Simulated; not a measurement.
CH3BrSi, SMILES C[Si]Br: the interaction energy of a dimer with the counterpoise correction, run with the DFT code, driven from Python.

`run_dimer.py`:
```python
"""Binding of a CH3BrSi dimer at a trial geometry."""

from dataclasses import dataclass
import logging
import sys

import dft as az

logging.basicConfig(stream=sys.stdout, format="%(levelname)s %(message)s")
log = logging.getLogger("calc")
log.setLevel(logging.INFO)


@dataclass
class Options:
    basis: str = "def2-SVPD"
    level: str = "mp2"


settings = Options()

FIRST = [
    ("C", (-0.4176, 0.3582, -0.1975)),
    ("Si", (0.0775, -0.7394, 1.1318)),
    ("Br", (2.0226, -1.5858, 0.5805)),
    ("H", (0.3168, 1.2361, -0.3529)),
    ("H", (-1.4387, 0.8366, 0.0048)),
    ("H", (-0.5605, -0.1055, -1.1667)),
]
SECOND = [
    ("C", (-0.3373, 3.127, -1.3634)),
    ("Si", (-0.2485, 4.8285, -1.9237)),
    ("Br", (-1.133, 4.8961, -3.9279)),
    ("H", (-1.4213, 2.736, -1.283)),
    ("H", (0.1196, 2.9987, -0.3208)),
    ("H", (0.213, 2.404, -1.9544)),
]

def energy(atoms, ghosts=()):
    molecule = az.Crystal.molecule()
    for symbol, xyz in atoms:
        molecule = molecule.atom(symbol, xyz)
    calc = (
        molecule.calculation()
        .basis(gaussian=settings.basis)
        .correlation(settings.level)
    )
    deck = calc.input()
    if ghosts:
        deck = deck.set(az.key.basis.gaussian.ghost_atoms, [{"symbol": s, "position_ang": list(xyz)} for s, xyz in ghosts])
    return az.Session.from_dict(deck).plan().execute().report["free_energy_ev"]


def main() -> None:
    # monomers in their own basis and in the basis of the dimer
    both = energy(FIRST + SECOND)
    alone = energy(FIRST) + energy(SECOND)
    ghosted = energy(FIRST, SECOND) + energy(SECOND, FIRST)
    log.info(f"dimer {both:.6f} eV")
    log.info(f"interaction, uncorrected   {(both - alone):8.3f} eV")
    log.info(f"interaction, counterpoise  {(both - ghosted):8.3f} eV")
    log.info(f"basis-set superposition    {(alone - ghosted):8.3f} eV")


if __name__ == "__main__":
    main()
```

How large is the interaction at this pose, and how much of it is basis-set superposition?

Uncorrected it is 0.201 eV, with the counterpoise correction 0.319 eV; the difference, 0.12 eV, is the superposition error. In this basis both values are repulsive.

The run itself:

Running `python run_dimer.py` prints:
```text
INFO dimer -157880.438701 eV
INFO interaction, uncorrected      0.201 eV
INFO interaction, counterpoise     0.319 eV
INFO basis-set superposition       0.118 eV
```

Caveats:
- Total energies depend on the basis set; only differences at equal settings carry meaning.
- The dimer is a generated trial pose of unrelaxed monomers, not a minimum, so the figure is no binding energy, and the basis set is small.
- Timing: 56 s on 1 thread of Arm Neoverse V2, with other jobs on the host, peak memory 0.87 GiB.

(Lines on the test bed's own set-up are left out of the output.)
